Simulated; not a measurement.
BBrH₄OSi, SMILES BO[SiH2]Br: vertical spin-state energies, run with the program's Python interface.

`spin_bbrh4osi.py`:
```python
import dft as az
from ase import Atoms

BASIS_SET = "def2-SVP"
LEVEL = "MP2"

atoms = Atoms(["B", "O", "Si", "Br", "H", "H", "H", "H"], positions=[
    (-0.3903, 1.4044, -0.1461),
    (-0.2456, 0.2642, -0.9958),
    (0.2428, -0.9722, 0.064),
    (0.6927, -2.8591, -1.097),
    (0.448, 2.2097, -0.0169),
    (-1.5007, 1.6891, 0.3094),
    (1.563, -0.5839, 0.736),
    (-0.7177, -1.2093, 1.0906),
])
mol = az.Crystal.molecule_from_ase(atoms)

calc = (
    mol.calculation()
    .basis(gaussian=BASIS_SET)
    .correlation(LEVEL)
)
found = {}
for unpaired in [0, 2]:
    r = calc.spin("collinear", total=unpaired).run().report
    s = unpaired / 2
    found[unpaired] = r["free_energy_ev"]
    print(f"2S+1 = {unpaired + 1}: E = {found[unpaired]:.5f} eV, <S^2> = {abs(r['mean_field']['state']['spin_squared']):.3f} (pure state {s * (s + 1):.2f})")
lowest = min(found, key=found.get)
for unpaired, e in found.items():
    print(f"multiplicity {unpaired + 1}: {23.060548 * (e - found[lowest]):.1f} kcal/mol above the lowest")
```

Which spin state is lowest at this geometry, and how far above lie the others?

In order: multiplicity 1 (+0.00 eV) and multiplicity 3 (+5.31 eV), all at the one geometry.

The run itself:

Running `python spin_bbrh4osi.py` prints:
```text
2S+1 = 1: E = -80638.90423 eV, <S^2> = 0.000 (pure state 0.00)
2S+1 = 3: E = -80633.59376 eV, <S^2> = 2.020 (pure state 2.00)
multiplicity 1: 0.0 kcal/mol above the lowest
multiplicity 3: 122.5 kcal/mol above the lowest
```

Caveats:
- Total energies depend on the basis set; only differences at equal settings carry meaning.
- The geometry is a force-field or estimated start, not a minimum of this method, and the basis set is short of its limit. All parts are taken at fixed geometry, without zero-point energy.
- S² is that of the Hartree-Fock reference.
- The whole script took 17 s on 1 thread of Arm Neoverse V2 (shared host), peak memory 0.4 GiB.
